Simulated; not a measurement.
**LaAgS2 (I-III-VI2 or I-V-VI2 ordering on rocksalt lattice): Wannier functions and tight-binding models**

Aim: build maximally localised Wannier functions for LaAgS2 (I-III-VI2 or I-V-VI2 ordering on rocksalt lattice) from several sets of trial orbitals, and check spreads and centres, and how well the models interpolate the bands. Plan: PBE, anion s p, 4×4×4; PBE, anion s p, 4×4×2; PBE, anion p, 4×4×4; PBE, metal d and anion p, 4×4×4; PBE, metal d and anion p, disentangled, 4×4×4; PBE, metal d, 4×4×4; r2SCAN, metal d and anion p, disentangled, 4×4×4; HSE06, anion s p, 4×4×4 (level, trial orbitals, Wannier mesh).

Program: an electronic-structure code. Level of theory: plane waves, PAW. These are calculated values, not measurements.

## (1) Starting point

It takes space group P4/mmm (No. 123, tetragonal). The conventional cell has a = 4.130 Å, b = 4.130 Å, c = 5.605 Å, α = 90.00°, β = 90.00°, γ = 90.00°. Around Ag (site symmetry 4/mmm) lie 6 S at 2.80 to 2.92 Å. S (site symmetry 4/mmm) is surrounded by 2 Ag at 2.80 Å and 4 La at 2.92 Å. La (site symmetry 4/mmm) is surrounded by 6 S at 2.80 to 2.92 Å. Around S (site symmetry 4/mmm) lie 2 La at 2.80 Å and 4 Ag at 2.92 Å.

Coordinates:

```
CELL_PARAMETERS angstrom
4.13002 0.00000 0.00000
0.00000 4.13002 0.00000
0.00000 0.00000 5.60490
ATOMIC_POSITIONS crystal
Ag 0.00000 0.00000 0.00000
S 0.00000 0.00000 0.50000
La 0.50000 0.50000 0.50000
S 0.50000 0.50000 0.00000
```

The cell was relaxed beforehand with r2SCAN; those runs aren't shown. No run includes spin-orbit coupling, which matters for La.

## (2) PBE, anion s p, 4×4×4

Contents of input.yaml:

```yaml
crystal:
  lattice:
    - [4.1300217139, 0.0, 0.0]
    - [0.0, 4.1300217139, 0.0]
    - [0.0, 0.0, 5.6048983143]
  atoms:
    - { symbol: Ag, position: [0.0, 0.0, 0.0] }
    - { symbol: S, position: [0.0, 0.0, 0.5] }
    - { symbol: La, position: [0.5, 0.5, 0.5] }
    - { symbol: S, position: [0.5, 0.5, 0.0] }
kpoints:
  mp_grid: { grid: [6, 6, 4] }
  band_path:
    path:
      - [[0.0, 0.0, 0.0], [0.0, 0.5, 0.0], [0.5, 0.5, 0.0], [0.0, 0.0, 0.0], [0.0, 0.0, 0.5], [0.0, 0.5, 0.5], [0.5, 0.5, 0.5], [0.0, 0.0, 0.5]]
      - [[0.0, 0.5, 0.0], [0.0, 0.5, 0.5]]
      - [[0.5, 0.5, 0.0], [0.5, 0.5, 0.5]]
    npoints: 10
hamiltonian:
  xc: pbe
scf:
  occupations: { method: fermi_dirac, width: 0.02 }
  n_extra_bands: 6
output:
  forces: false
  stress: false
  eigenvalues: true
  wannier:
    kmesh: [4, 4, 4]
    projections: [{ species: S, l: s, shell: 3 }, { species: S, l: p, shell: 3 }]
    minimise: true
    write_hr: true
    conv_tol: 1.0e-08
    max_iter: 3000
  write_density: true
  write_potential: true
  elf: true
  volumetric_format: npy
```

Command:

```console
$ dft run input.yaml --threads 4 --pin off --max-ram 3686MiB --backend cpu --events-out ev --progress --plain --runs-dir out
```

Standard output:

```text
Warning: RAYON_NUM_THREADS=4 ignored (pool sized by the plan → 4); use --threads N
La: projections on atomic orbitals take those of the free atom [Kr 4d10] 4f0 5s2 5p6 5d1 6s2, of charge +0.00 (hamiltonian.pseudopotentials.projection_atoms); the dataset's partial waves leave at most 1.9e-5 of an orbital's norm unspanned inside its sphere
scf.n_extra_bands = 6 over 21 filled bands (N_el = 42.0): the run solves 27 bands
Engine: dft, aarch64-unknown-linux-gnu
Pseudopotentials: kind: paw
Pseudopotential: Ag, paw, valence charge 19, recommended cutoff 420 eV (normal), Ag.paw
Pseudopotential: S, paw, valence charge 6, recommended cutoff 420 eV (normal), S.paw
Pseudopotential: La, paw, valence charge 11, recommended cutoff 420 eV (normal), La.paw
Functional definition: PBE
  parameter kappa = 0.804
  parameter beta = 0.06672455060314922
  exchange = pbe_x(kappa = kappa, mu = beta*pi^2/3)
  correlation = pbe_c(beta = beta)
Crystal: 4 atoms, lattice volume = 95.603 Å³
Basis set: ecut = 420 eV, 1867 PW (Γ)
Bands: 27, of which v1, the nominal top of the filled ones, is band 21 counted from 1 (20 counted from 0)
Symmetry: 16 space group operations
Space group: P4/mmm (ITA 123), of the structure as read, at distance tolerance 4.6e-5 Å
k-points: 30 of 144
Non-local potential: Ag, projectors of the file, l = 0: 3, l = 1: 2, l = 2: 2, l = 3: 1
Non-local potential: S, projectors of the file, l = 0: 2, l = 1: 2, l = 2: 2
Non-local potential: La, projectors of the file, l = 0: 3, l = 1: 2, l = 2: 2, l = 3: 3
PAW form: soft (Blöchl's): semilocal exchange-correlation on the pseudo side does not see the compensation charge
PAW one-centre angular grid: Ag, 590 points (default); XC on 64 Gauss nodes
PAW one-centre angular grid: S, 110 points (default); XC on 64 Gauss nodes
PAW one-centre angular grid: La, 590 points (default); XC on 64 Gauss nodes
Initial density: superposition of atomic densities (neutral atoms: chi_scale 0, normalization atom), corrected by the library's trained network
Initial wavefunctions: pseudopotential atomic-orbital guess
Functional: x = pbe(κ = 0.804, μ = 0.2195149727645171), c = pbe(β = 0.06672455060314922)
SCF iter   1: F=—  HF=-15649.911256 eV  |F-HF|=—  |Δ(HF+E_count)|=         —  Δρ=1.59e-3  dr2=2.44e-3  ethr=1.77e-3  ⟨swp⟩=5.4  Hψ=3006  notcnv=0
preconditioner: auto → Resta (q_TF=auto, 2.379 Å⁻¹)  ε∞=7.0  [insulator: Δε(μ)=0.073 eV  Ē_g=8.737 eV  σ=0.020 eV  W_gap=0.62  n_scr=20 (ndim 8)  ℏωp=21.5 eV  f_vac=0.000  D(μ)=1.20/eV (n_scr^D=2)  ε∞_Penn≈7.0]
SCF iter   2: F=—  HF=-15649.912328 eV  |F-HF|=—  |Δ(HF+E_count)|=   1.07e-3  Δρ=8.05e-4  dr2=3.89e-4  ethr=5.81e-6  ⟨swp⟩=2.6  Hψ=1852  notcnv=0  defer=31
SCF iter   3: F=—  HF=-15649.912471 eV  |F-HF|=—  |Δ(HF+E_count)|=   1.43e-4  Δρ=2.47e-4  dr2=4.11e-5  ethr=9.27e-7  ⟨swp⟩=2.1  Hψ=1266  notcnv=0  defer=31
SCF iter   4: F=—  HF=-15649.912495 eV  |F-HF|=—  |Δ(HF+E_count)|=   2.38e-5  Δρ=6.32e-5  dr2=3.47e-6  ethr=9.80e-8  ⟨swp⟩=2.1  Hψ=1188  notcnv=0  defer=31
SCF iter   5: F=—  HF=-15649.912496 eV  |F-HF|=—  |Δ(HF+E_count)|=   8.57e-7  Δρ=2.26e-5  dr2=3.40e-7  ethr=8.26e-9  ⟨swp⟩=2.2  Hψ=1344  notcnv=0  defer=31
SCF iter   6: F=-15649.912496 eV  HF=-15649.912496 eV  |F-HF|=2.38e-8  |Δ(HF+E_count)|=   2.06e-7  Δρ=4.85e-6  dr2=1.91e-8  ethr=2.38e-10  ⟨swp⟩=6.0  Hψ=2611  notcnv=0
SCF 1 converged in 6 iterations: F = -15649.912496 eV  dr2 = 1.91e-8
NSCF: frozen V_eff on 93 k-points
NSCF: frozen V_eff on 22 k-points
WARN: eigensolver did not converge in 4 slots of this pass, the one above among them; of largest residual over every band (k=14): 1 band(s) unlocked (lowest unlocked band 25, counted from 0; max residual 1.99e-5 eV among the unlocked bands, 1.99e-5 eV over every band); of lowest unlocked band (k=1): band 24
the Wannier pass solved 22 of the 64 points of its mesh, and has the states at the others by symmetry: states obtained by the crystal's operations at points that were solved too leave a residual of 4.45e-13 eV (read by the count's bands and the next), within 6.67e-6 eV
SCF converged after 6 iterations
Free energy (F): -15649.912496 eV
Harris-Foulkes:  -15649.912496 eV  (|F-HF|=2.38e-8)
Internal energy: -15649.910968 eV  (E = F + TS)
E sigma→0 (E₀):  -15649.911732 eV
Entropy (-TS):   -0.001528 eV (-0.382 meV/atom)
Fermi energy:    9.577698 eV
--- Per-component energies (eV) ---
  E_band       = -382.295048
  E_kinetic    = 932.364992
  E_local      = -3906.834248  (includes V_loc(G=0)·N_el)
  E_nonlocal   = 236.873789
  E_hartree    = 1700.495100
  E_xc         = -517.319192
  E_vxc        = -555.721847  (∫ρ·V_xc dr)
  E_paw        = -10522.625164  (= ΣΔE_a)
  E_vpaw       = -489.966742  (= ΣTr[D̂ρ^β])
  E_aug_tail   = 0.000318  (compensation charges beyond the density's cutoff)
  E_ewald      = -3572.866564
  E_smearing   = -0.001528  (= −TS)
  E_closure    = 0.000000  (closes the sum)
  Σ components = -15649.912496   (vs F -15649.912496, Δ=0.00e0)
--- Band table (eV; the first three rows and the last of 30) ---
  k-point 0: bands = ["-81.1963", "-44.7611", "-44.6812", "-44.6812", "-22.9494", "-6.7618", "-6.6537", "-6.6537", "-3.3289", "-2.4653", "6.1412", "6.1939", "6.3039", "6.3039", "6.3741", "6.4388", "7.1295", "7.1295", "8.0463", "8.0463", "8.2360", "9.4210", "10.3287", "11.7541", "11.9380", "12.0442", "12.1252"]
  k-point 1: bands = ["-81.1963", "-44.7611", "-44.6812", "-44.6812", "-22.9487", "-6.8842", "-6.6527", "-6.6527", "-3.2694", "-2.1323", "5.2716", "6.1542", "6.1827", "6.1827", "6.3762", "6.6897", "7.3214", "7.3214", "7.5677", "7.8782", "7.8782", "9.4018", "11.3299", "11.7470", "11.9391", "11.9730", "11.9730"]
  k-point 2: bands = ["-81.1963", "-44.7611", "-44.6812", "-44.6812", "-22.9480", "-6.9950", "-6.6517", "-6.6517", "-3.2201", "-1.7691", "4.8301", "5.9908", "6.0907", "6.0907", "6.1674", "6.3782", "7.5700", "7.5700", "7.5778", "7.6397", "7.6397", "9.3824", "11.7400", "11.9341", "11.9341", "11.9404", "12.0294"]
  k-point 29: bands = ["-81.1963", "-44.7610", "-44.6818", "-44.6818", "-22.8982", "-6.9912", "-6.9912", "-6.8921", "-3.1632", "-1.4868", "4.9238", "5.9099", "5.9099", "6.2514", "6.2514", "6.3879", "6.6405", "6.7336", "7.4673", "7.4673", "7.6205", "11.7707", "11.7707", "11.9018", "11.9018", "11.9963", "12.0357"]
Wannier search: line search 1 of at most 3000: gauge-dependent spread (as the search counts it) 3.9832737 Å², largest recent change 1.3e-1 Å² and fall left 3.3e-4 Å² against conv_tol 1.0e-8 Å², 0 stops escaped
WARN: <dir> 84 periodic images of 76 elements of H(R) lie 4.88e-4 to 1.95e-3 Å beyond their element's nearest image, near the 9.77e-4 Å window within which an element is shared among its images; whether they share it moves the interpolated H(k) by 4.7e-3 eV (Frobenius norm, root mean square over the Brillouin zone); at the model's own mesh points H(k) does not change
```

Run time: 3.8 s. Hardware: 4 threads of Arm Neoverse V2, shared host; peak memory 0.44 GiB.

The eigensolver's warning concerns residuals under 0.0001 eV, too small to move the results.

wannier.win names the bands that the functions span: 9-10, combinations of 11-21 (counted from 1; 21 are filled by count, though the bands overlap). Combinations are drawn from entangled bands, so such a model needn't follow any one band.

The head of wannier.spreads.toml:

```toml
omega_i_ang2 = 22.45156789380573
omega_d_ang2 = 0.0031930447497592316
omega_od_ang2 = 2.2322415317214728
omega_total_ang2 = 24.687002470276962
least_projectability = 0.7477435356639285
b_vectors_match_mmn = true
n_iter = 51
converged = true
rejected_fitted_steps = 0
```

The functions (centres in Å, on-site energies from the highest level of the last filled band):

| n | x | y | z | spread (Å²) | on-site (eV) | nearest atoms | distance (Å) |
| --- | --- | --- | --- | --- | --- | --- | --- |
| 1 | 0.003 | 0.007 | 3.138 | 3.340 | -4.340 | S2 | 0.34 |
| 2 | 2.066 | 2.067 | 0.690 | 1.889 | -6.983 | S4 | 0.69 |
| 3 | 0.469 | 0.345 | 2.686 | 2.947 | -5.991 | S2 | 0.59 |
| 4 | -0.539 | 0.225 | 2.694 | 2.954 | -5.958 | S2 | 0.59 |
| 5 | 0.066 | -0.583 | 2.703 | 2.963 | -5.916 | S2 | 0.59 |
| 6 | 2.066 | 2.067 | -0.690 | 1.890 | -6.981 | S4 | 0.69 |
| 7 | 2.063 | 2.065 | 0.000 | 4.352 | -2.080 | S4 | 0.00 |
| 8 | 2.065 | 2.061 | 0.000 | 4.352 | -2.080 | S4 | 0.00 |

The largest hoppings ⟨m, 0|H|n, R⟩, one of each Hermitian pair (signs follow the phases of the functions):

| m | n | R | distance (Å) | t (eV) |
| --- | --- | --- | --- | --- |
| 2 | 6 | 0 0 0 | 1.38 | 4.578 |
| 3 | 4 | 0 0 0 | 1.02 | -2.688 |
| 3 | 5 | 0 0 0 | 1.01 | -2.667 |
| 4 | 5 | 0 0 0 | 1.01 | -2.651 |
| 1 | 3 | 0 0 0 | 0.73 | 1.670 |
| 1 | 4 | 0 0 0 | 0.73 | 1.660 |
| 1 | 5 | 0 0 0 | 0.74 | 1.647 |
| 2 | 6 | 0 0 1 | 4.22 | 0.640 |
| 7 | 7 | 1 0 0 | 4.13 | 0.501 |
| 8 | 8 | 0 1 0 | 4.13 | 0.501 |
| 5 | 4 | 1 -1 0 | 4.84 | -0.406 |
| 3 | 5 | 1 1 0 | 4.91 | -0.367 |
| 1 | 7 | 0 0 1 | 3.82 | 0.351 |
| 1 | 8 | 0 0 1 | 3.82 | 0.350 |

Interpolated bands at the corners of the path, eV from the highest level of the last filled band:

| point | e1 | e2 | e3 | e4 | e5 | e6 | e7 | e8 |
| --- | --- | --- | --- | --- | --- | --- | --- | --- |
| Γ | -12.97 | -12.10 | -3.44 | -2.51 | -2.51 | -1.59 | -1.59 | -1.40 |
| X | -11.91 | -11.91 | -4.48 | -3.83 | -3.61 | -3.60 | -1.21 | -0.12 |
| M | -12.87 | -11.84 | -3.28 | -3.28 | -3.04 | -2.21 | -2.21 | -1.36 |
| Γ | -12.97 | -12.10 | -3.44 | -2.51 | -2.51 | -1.59 | -1.59 | -1.40 |
| Z | -12.86 | -11.41 | -3.65 | -3.62 | -2.08 | -2.08 | -2.00 | -2.00 |
| R | -11.84 | -11.17 | -5.31 | -4.39 | -4.00 | -3.47 | -0.35 | -0.08 |
| A | -12.80 | -11.13 | -3.39 | -3.39 | -3.26 | -3.25 | -2.20 | -2.20 |
| Z | -12.86 | -11.41 | -3.65 | -3.62 | -2.08 | -2.08 | -2.00 | -2.00 |
| X | -11.91 | -11.91 | -4.48 | -3.83 | -3.61 | -3.60 | -1.21 | -0.12 |
| R | -11.84 | -11.17 | -5.31 | -4.39 | -4.00 | -3.47 | -0.35 | -0.08 |
| M | -12.87 | -11.84 | -3.28 | -3.28 | -3.04 | -2.21 | -2.21 | -1.36 |
| A | -12.80 | -11.13 | -3.39 | -3.39 | -3.26 | -3.25 | -2.20 | -2.20 |

Along the path each interpolated band stays within 0.01, 0.01, 0.39, 0.28, 0.16, 0.40, 0.43, 0.44 eV of the nearest computed level, from the lowest band up.

Density in a lattice plane of the grid's cell (edges 4.13 and 5.60 Å, at 0.000 of the third edge), which holds Ag and S.

Ten even steps from '0' (0.03 e/Å³) to '9' (21.09 e/Å³):
```
763100000000000136
321000000000000012
000000000000000000
000000000000000000
000000000000000000
000000000000000000
000000000000000000
000000000000000000
000000000000000000
000000000000000000
000000000000000000
000000000000000000
000000000000000000
000000000000000000
000000000000000000
000000000000000000
000000000000000000
321000000000000012
763100000000000136
984100000000000148
```
Columns run along the first of these edges and rows up along the second, over one cell in 18 and 20 even steps from the bottom left corner. Atoms in the plane (fractional): Ag at (0.00, 0.00), S at (0.00, 0.50).

ELF in the same plane.

Values, 12 rows by 8 columns:
```
0.64 0.50 0.20 0.07 0.05 0.07 0.20 0.50
0.30 0.21 0.12 0.06 0.04 0.06 0.12 0.21
0.21 0.20 0.14 0.06 0.03 0.06 0.14 0.20
0.79 0.75 0.55 0.16 0.03 0.16 0.55 0.75
0.53 0.81 0.80 0.34 0.06 0.34 0.80 0.81
0.01 0.66 0.85 0.41 0.07 0.41 0.85 0.66
0.53 0.81 0.80 0.34 0.06 0.34 0.80 0.81
0.79 0.75 0.55 0.16 0.03 0.16 0.55 0.75
0.21 0.20 0.14 0.06 0.03 0.06 0.14 0.20
0.30 0.21 0.12 0.06 0.04 0.06 0.12 0.21
0.64 0.50 0.20 0.07 0.05 0.07 0.20 0.50
0.87 0.61 0.26 0.08 0.05 0.08 0.26 0.61
```
Columns run along the first of these edges and rows up along the second, over one cell in 8 and 12 even steps from the bottom left corner. Atoms in the plane (fractional): Ag at (0.00, 0.00), S at (0.00, 0.50).

Both are smooth fields of the valence electrons: close to the nuclei they are not physical.

Maxima of ELF outside the ion cores: 0.88 in the shell around S, 0.8 Å from S.

## (3) PBE, anion s p, 4×4×2

Changes to input.yaml since step 2:

```diff
@@ -28,3 +28,3 @@
   wannier:
-    kmesh: [4, 4, 4]
+    kmesh: [4, 4, 2]
     projections: [{ species: S, l: s, shell: 3 }, { species: S, l: p, shell: 3 }]
```

Command:

```console
$ dft run input.yaml --threads 4 --pin off --max-ram 3686MiB --backend cpu --events-out ev --progress --plain --runs-dir out
```

Standard output, shortened:

```text
Warning: RAYON_NUM_THREADS=4 ignored (pool sized by the plan → 4); use --threads N
La: projections on atomic orbitals take those of the free atom [Kr 4d10] 4f0 5s2 5p6 5d1 6s2, of charge +0.00 (hamiltonian.pseudopotentials.projection_atoms); the dataset's partial waves leave at most 1.9e-5 of an orbital's norm unspanned inside its sphere
scf.n_extra_bands = 6 over 21 filled bands (N_el = 42.0): the run solves 27 bands
[...]
Pseudopotentials: kind: paw
Pseudopotential: Ag, paw, valence charge 19, recommended cutoff 420 eV (normal), Ag.paw
Pseudopotential: S, paw, valence charge 6, recommended cutoff 420 eV (normal), S.paw
Pseudopotential: La, paw, valence charge 11, recommended cutoff 420 eV (normal), La.paw
[...]
WARN: eigensolver did not converge in 2 slots of this pass, the one above among them; of largest residual over every band (k=10): 1 band(s) unlocked (lowest unlocked band 25, counted from 0; max residual 8.87e-6 eV among the unlocked bands, 8.87e-6 eV over every band); of lowest unlocked [...]
SCF converged after 6 iterations
Free energy (F): -15649.912496 eV
[...]
E sigma→0 (E₀):  -15649.911732 eV
Entropy (-TS):   -0.001528 eV (-0.382 meV/atom)
Fermi energy:    9.577698 eV
[...]
--- Band table (eV; the first three rows and the last of 30) ---
[... band rows left out ...]
[...]
Wannier search: line search 1 of at most 3000: gauge-dependent spread (as the search counts it) 3.7237497 Å², largest recent change 6.5e-2 Å² and fall left 1.9e-4 Å² against conv_tol 1.0e-8 Å², 0 stops escaped
WARN: <dir> 56 periodic images of 52 elements of H(R) lie 4.88e-4 to 1.95e-3 Å beyond their element's nearest image, near the 9.77e-4 Å window within which an element is shared among its images; whether they share it moves the interpolated H(k) by 4.2e-2 eV (Frobenius norm, root mean [...]
```

It took 3.3 s on 4 threads of Arm Neoverse V2, shared host; peak memory 0.43 GiB.

The eigensolver's warning concerns residuals under 0.0001 eV, too small to move the results.

wannier.win names the bands that the functions span: 9-10, combinations of 11-21 (counted from 1; 21 are filled by count, though the bands overlap). Combinations are drawn from entangled bands, so such a model needn't follow any one band.

The head of wannier.spreads.toml:

```toml
omega_i_ang2 = 19.057034047087356
omega_d_ang2 = 0.008089197391627058
omega_od_ang2 = 2.1555771531516297
omega_total_ang2 = 21.220700397630612
least_projectability = 0.7523544378989984
b_vectors_match_mmn = true
n_iter = 57
converged = true
rejected_fitted_steps = 0
```

The functions (centres in Å, on-site energies from the highest level of the last filled band):

| n | x | y | z | spread (Å²) | on-site (eV) | nearest atoms | distance (Å) |
| --- | --- | --- | --- | --- | --- | --- | --- |
| 1 | -0.155 | 0.584 | 2.731 | 2.542 | -6.155 | S2 | 0.61 |
| 2 | 2.053 | 2.350 | 0.001 | 3.585 | -2.878 | S4 | 0.29 |
| 3 | 0.000 | 0.000 | 3.055 | 2.964 | -3.760 | S2 | 0.25 |
| 4 | 0.584 | -0.154 | 2.731 | 2.542 | -6.155 | S2 | 0.61 |
| 5 | -0.426 | -0.427 | 2.729 | 2.538 | -6.179 | S2 | 0.61 |
| 6 | 1.944 | 1.944 | -0.620 | 1.731 | -6.219 | S4 | 0.64 |
| 7 | 2.350 | 2.053 | 0.001 | 3.585 | -2.878 | S4 | 0.29 |
| 8 | 1.943 | 1.943 | 0.619 | 1.733 | -6.220 | S4 | 0.64 |

Along the path each interpolated band stays within 0.01, 0.04, 0.39, 0.42, 0.16, 0.46, 0.43, 0.44 eV of the nearest computed level, from the lowest band up.

[end of part 1 of 4]
